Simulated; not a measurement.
# CI+: energies up the ladder

Aim: energies up the ladder, for CI+, with the cost of each level. Charge +1.

Program: an electronic-structure code. Level of theory: the levels named in each step. These are calculated values, not measurements.

## Step 1: Starting point

Bond lengths: C1–I2 1.991 Å.

As a file:

```xyz
2

C     0.0000    0.0000    0.0000
I     0.0000    0.0000    1.9906
```

## Step 2: A rough first relaxation, PBE-D4/def2-SVP

The input, input.yaml:

```yaml
crystal:
  periodic: [false, false, false]
  atoms:
    - { symbol: C, position_ang: [0.0, 0.0, 0.0] }
    - { symbol: I, position_ang: [0.0, 0.0, 1.99058] }
total_charge: 1
basis:
  gaussian: { orbitals: def2-SVP }
hamiltonian:
  xc: pbe
  dispersion: d4
relax:
  f_tol: 0.03
  max_steps: 200
```

Command:

```
dft run input.yaml --threads 2 --pin off --max-ram 5120MiB --backend cpu --events-out ev --progress --plain --runs-dir out
```

Log, cut to the lines that bear on the results:

```text
Warning: RAYON_NUM_THREADS=2 ignored (pool sized by the plan → 2); use --threads N
[...]
Functional definition: PBE
[...]
474 factors; their error is unknown
[...]
mean field -9121.88235438 eV, -335.2229934897 hartree, gradient 5.1e-5 eV, S^2 0.000000; 0 other end points of the search recorded, 0 dependent functions left out
[...]
reference -9121.88237457 eV, -335.2229942315 hartree; 15, 15 occupied and 25, 25 virtual orbitals, 474 factors
relax step   1: F+E_penalty+E_count = -9121.90958048 eV  Δ(F+E_penalty+E_count) = +0.000e0 eV  max|allowed force component| = 1.300e0 eV/Å  Δτ_max = 0.0000 Å  (24 SCF iters, accepted)
[...]
relax step   2: F+E_penalty+E_count = -9121.94858028 eV  Δ(F+E_penalty+E_count) = -3.900e-2 eV  max|allowed force component| = 9.695e-2 eV/Å  Δτ_max = 0.0306 Å  (24 SCF iters, accepted)
[...]
relax step   3: F+E_penalty+E_count = -9121.94875956 eV  Δ(F+E_penalty+E_count) = -1.793e-4 eV  max|allowed force component| = 2.233e-3 eV/Å  Δτ_max = 0.0019 Å  (27 SCF iters, accepted)
474 factors; their error is unknown
[...]
mean field -9121.92145502 eV, -335.2244304117 hartree, gradient 1.1e-5 eV, S^2 0.000000; 1 other end points of the search recorded, 0 dependent functions left out
[...]
reference -9121.92147519 eV, -335.2244311530 hartree; 15, 15 occupied and 25, 25 virtual orbitals, 474 factors
Total energy: -9121.94877973 eV, -335.2254345762 hartree
Atom 0 at    -0.000000    -0.000000     0.028745 Å, force    -0.000000    -0.000000     0.002233 eV/Å
Atom 1 at     0.000000     0.000000     1.961835 Å, force     0.000000     0.000000    -0.002233 eV/Å
Dipole moment:    -0.000000    -0.000000     0.034616 e Å
```

Wall time 1.8 s (2 threads of Intel Xeon at 2.70GHz, shared host); peak memory 0.098 GiB.

Relaxation path:

```csv
step,energy from step 1 (eV),largest force component (eV/Å)
1,0.0000,1.3003
2,-0.0390,0.0969
3,-0.0392,0.0022
```

Step 1 is the start.

Before: Bond lengths: C1–I2 1.991 Å.

After: Bond lengths: C1–I2 1.933 Å.

## Step 3: Relaxation, PBE0-D4/def2-TZVPP

The input, input.yaml:

```yaml
crystal:
  periodic: [false, false, false]
  atoms:
    - { symbol: C, position_ang: [0.0, 0.0, 0.02874537] }
    - { symbol: I, position_ang: [0.0, 0.0, 1.96183463] }
total_charge: 1
basis:
  gaussian: { orbitals: def2-TZVPP }
hamiltonian:
  xc: pbe0
  dispersion: d4
relax:
  f_tol: 0.002
  max_steps: 150
```

Command:

```
dft run input.yaml --threads 2 --pin off --max-ram 5120MiB --backend cpu --events-out ev --progress --plain --runs-dir out
```

Log, cut to the lines that bear on the results:

```text
Warning: RAYON_NUM_THREADS=2 ignored (pool sized by the plan → 2); use --threads N
[...]
Functional definition: PBE0
[...]
598 factors; their error is unknown
[...]
mean field -9123.82935828 eV, -335.2945445633 hartree, gradient 1.1e-5 eV, S^2 0.000000; 0 other end points of the search recorded, 0 dependent functions left out
[...]
reference -9123.82938094 eV, -335.2945453957 hartree; 15, 15 occupied and 66, 66 virtual orbitals, 598 factors
relax step   1: F+E_penalty+E_count = -9123.85199033 eV  Δ(F+E_penalty+E_count) = +0.000e0 eV  max|allowed force component| = 8.985e-1 eV/Å  Δτ_max = 0.0000 Å  (28 SCF iters, accepted)
[...]
relax step   2: F+E_penalty+E_count = -9123.86705039 eV  Δ(F+E_penalty+E_count) = -1.506e-2 eV  max|allowed force component| = 3.256e-2 eV/Å  Δτ_max = 0.0169 Å  (31 SCF iters, accepted)
[...]
relax step   3: F+E_penalty+E_count = -9123.86706827 eV  Δ(F+E_penalty+E_count) = -1.788e-5 eV  max|allowed force component| = 4.482e-4 eV/Å  Δτ_max = 0.0006 Å  (32 SCF iters, accepted)
598 factors; their error is unknown
mean field -9123.84440673 eV, -335.2950975833 hartree, gradient 1.7e-5 eV, S^2 0.000000; 1 other end points of the search recorded, 0 dependent functions left out
[...]
reference -9123.84442939 eV, -335.2950984160 hartree; 15, 15 occupied and 66, 66 virtual orbitals, 598 factors
Total energy: -9123.86709093 eV, -335.2959312125 hartree
Atom 0 at    -0.000000    -0.000000     0.045096 Å, force    -0.000000     0.000000     0.000448 eV/Å
Atom 1 at     0.000000     0.000000     1.945484 Å, force     0.000000    -0.000000    -0.000448 eV/Å
Dipole moment:    -0.000000    -0.000000     0.020719 e Å
```

It took 4.2 s on 2 threads of Intel Xeon at 2.70GHz, shared host; peak memory 0.14 GiB.

The steps of the relaxation:

```csv
step,E - E(step 1) (eV),largest force component (eV/Å)
1,0.0000,0.8985
2,-0.0151,0.0326
3,-0.0151,0.0004
```

Step 1 is the start.

Before: Bond lengths: C1–I2 1.933 Å.

After: Bond lengths: C1–I2 1.900 Å.

## Step 4: Frequencies, PBE0-D4/def2-TZVPP

The input, input.yaml:

```yaml
crystal:
  periodic: [false, false, false]
  atoms:
    - { symbol: C, position_ang: [0.0, 0.0, 0.0450956] }
    - { symbol: I, position_ang: [0.0, 0.0, 1.9454844] }
total_charge: 1
basis:
  gaussian: { orbitals: def2-TZVPP }
hamiltonian:
  xc: pbe0
  dispersion: d4
phonons: {}
```

Command:

```
dft run input.yaml --threads 2 --pin off --max-ram 5120MiB --backend cpu --events-out ev --progress --plain --runs-dir out
```

Log, cut to the lines that bear on the results:

```text
Warning: RAYON_NUM_THREADS=2 ignored (pool sized by the plan → 2); use --threads N
[...]
[... 1 set-up line as earlier in the session ...]
[...]
598 factors; their error is unknown
[...]
mean field -9123.84440673 eV, -335.2950975833 hartree, gradient 1.5e-5 eV, S^2 0.000000; 0 other end points of the search recorded, 0 dependent functions left out
[...]
reference -9123.84442939 eV, -335.2950984160 hartree; 15, 15 occupied and 66, 66 virtual orbitals, 598 factors
[...]
598 factors; their error is unknown
mean field -9123.84440673 eV, -335.2950975833 hartree, gradient 2.5e-6 eV, S^2 0.000000; 0 other end points of the search recorded, 0 dependent functions left out
[...]
reference -9123.84442939 eV, -335.2950984161 hartree; 15, 15 occupied and 66, 66 virtual orbitals, 598 factors
[...]
598 factors; their error is unknown
[...]
reference -9123.84442939 eV, -335.2950984161 hartree; 15, 15 occupied and 66, 66 virtual orbitals, 598 factors
[...]
598 factors; their error is unknown
mean field -9123.84431557 eV, -335.2950942333 hartree, gradient 2.5e-6 eV, S^2 0.000000; 0 other end points of the search recorded, 0 dependent functions left out
[...]
reference -9123.84433823 eV, -335.2950950660 hartree; 15, 15 occupied and 66, 66 virtual orbitals, 598 factors
[...]
598 factors; their error is unknown
mean field -9123.84431258 eV, -335.2950941235 hartree, gradient 2.4e-6 eV, S^2 0.000000; 0 other end points of the search recorded, 0 dependent functions left out
[...]
reference -9123.84433524 eV, -335.2950949562 hartree; 15, 15 occupied and 66, 66 virtual orbitals, 598 factors
Total energy: -9123.86709093 eV, -335.2959312125 hartree
Atom 0 at     0.000000     0.000000     0.045096 Å, force    -0.000000     0.000000     0.000449 eV/Å
Atom 1 at     0.000000     0.000000     1.945484 Å, force     0.000000    -0.000000    -0.000449 eV/Å
Dipole moment:    -0.000000     0.000000     0.020720 e Å
Vibrations: 857.12 cm⁻¹, zero-point energy 0.053134 eV
```

Run time: 11 s. Hardware: 2 threads of Intel Xeon at 2.70GHz, shared host; peak memory 0.14 GiB.

Harmonic frequencies (cm⁻¹; negative: imaginary): 857.

## Step 5: Single point, PBE-D4/def2-TZVPP

Changes to input.yaml since step 4:

```diff
@@ -9,4 +9,3 @@
 hamiltonian:
-  xc: pbe0
+  xc: pbe
   dispersion: d4
-phonons: {}
```

Command:

```
dft run input.yaml --threads 2 --pin off --max-ram 5120MiB --backend cpu --events-out ev --progress --plain --runs-dir out
```

Log:

```text
Warning: RAYON_NUM_THREADS=2 ignored (pool sized by the plan → 2); use --threads N
Engine: dft, x86_64-unknown-linux-gnu
[... 1 set-up line as earlier in the session ...]
  parameter kappa = 0.804
  parameter beta = 0.06672455060314922
  exchange = pbe_x(kappa = kappa, mu = beta*pi^2/3)
  correlation = pbe_c(beta = beta)
547 factors; their error is unknown
mean field evaluation 1: about -9096.1119 eV, gradient 1.1e2 eV
mean field evaluation 2: about -8985.3426 eV, gradient 1.8e2 eV
mean field evaluation 4: about -9098.4150 eV, gradient 9.9e1 eV
mean field evaluation 8: about -9123.5252 eV, gradient 2.0e0 eV
mean field evaluation 16: about -9123.5300 eV, gradient 6.6e-5 eV
mean field -9123.53000968 eV, -335.2835437049 hartree, gradient 6.3e-5 eV, S^2 0.000000; 0 other end points of the search recorded, 0 dependent functions left out
reference -9123.53003941 eV, -335.2835447975 hartree; 15, 15 occupied and 66, 66 virtual orbitals, 547 factors
Total energy: -9123.55738550 eV, -335.2845497476 hartree
```

It took 0.63 s on 2 threads of Intel Xeon at 2.70GHz, shared host; peak memory 0.099 GiB.

## Step 6: Single point, r2SCAN-D4/def2-TZVPP

Changes to input.yaml since step 5:

```diff
@@ -9,3 +9,3 @@
 hamiltonian:
-  xc: pbe
+  xc: r2scan
   dispersion: d4
```

Command:

```
dft run input.yaml --threads 2 --pin off --max-ram 5120MiB --backend cpu --events-out ev --progress --plain --runs-dir out
```

Log:

```text
Warning: RAYON_NUM_THREADS=2 ignored (pool sized by the plan → 2); use --threads N
[... 1 set-up line as earlier in the session ...]
Functional definition: r2SCAN
  parameter k0 = 0.174
  parameter k1 = 0.065
  parameter a1 = 4.9479
  exchange = r2scan_x(k0 = k0, k1 = k1, a1 = a1)
  correlation = r2scan_c
547 factors; their error is unknown
mean field evaluation 1: about -9109.1514 eV, gradient 8.7e1 eV
mean field evaluation 2: about -9052.5618 eV, gradient 1.5e2 eV
mean field evaluation 4: about -9124.1814 eV, gradient 3.5e1 eV
mean field evaluation 8: about -9127.4275 eV, gradient 6.5e-2 eV
mean field evaluation 16: about -9127.4210 eV, gradient 7.9e-6 eV
mean field -9127.42096468 eV, -335.4265336638 hartree, gradient 6.8e-6 eV, S^2 0.000000; 0 other end points of the search recorded, 0 dependent functions left out
reference -9127.42097347 eV, -335.4265339869 hartree; 15, 15 occupied and 66, 66 virtual orbitals, 547 factors
Total energy: -9127.42616527 eV, -335.4267247822 hartree
```

Run time: 1.4 s. Hardware: 2 threads of Intel Xeon at 2.70GHz, shared host; peak memory 0.11 GiB.

## Step 7: Single point, B3LYP-D4/def2-TZVPP

Changes to input.yaml since step 6:

```diff
@@ -9,3 +9,3 @@
 hamiltonian:
-  xc: r2scan
+  xc: { name: B3LYP }
   dispersion: d4
```

Command:

```
dft run input.yaml --threads 2 --pin off --max-ram 5120MiB --backend cpu --events-out ev --progress --plain --runs-dir out
```

Log:

```text
Warning: RAYON_NUM_THREADS=2 ignored (pool sized by the plan → 2); use --threads N
[... 1 set-up line as earlier in the session ...]
Functional definition: B3LYP
  parameter a0 = 0.2
  parameter ax = 0.72
  parameter ac = 0.81
  exchange = (1 - a0 - ax)*slater_x + ax*b88_x + a0*exact_x
  correlation = (1 - ac)*vwn_rpa_c + ac*lyp_c
591 factors; their error is unknown
mean field evaluation 1: about -9113.8529 eV, gradient 7.6e1 eV
mean field evaluation 2: about -9071.6797 eV, gradient 1.3e2 eV
mean field evaluation 4: about -9126.5328 eV, gradient 1.7e1 eV
mean field evaluation 8: about -9127.2950 eV, gradient 2.9e-2 eV
mean field evaluation 16: about -9127.5240 eV, gradient 4.8e-5 eV
mean field -9127.52400324 eV, -335.4303202613 hartree, gradient 4.7e-5 eV, S^2 0.000000; 0 other end points of the search recorded, 0 dependent functions left out
reference -9127.52418265 eV, -335.4303268542 hartree; 15, 15 occupied and 66, 66 virtual orbitals, 591 factors
Total energy: -9127.57010015 eV, -335.4320142915 hartree
```

Run time: 1.1 s. Hardware: 2 threads of Intel Xeon at 2.70GHz, shared host; peak memory 0.12 GiB.

(Continued in part 2 of 2.)
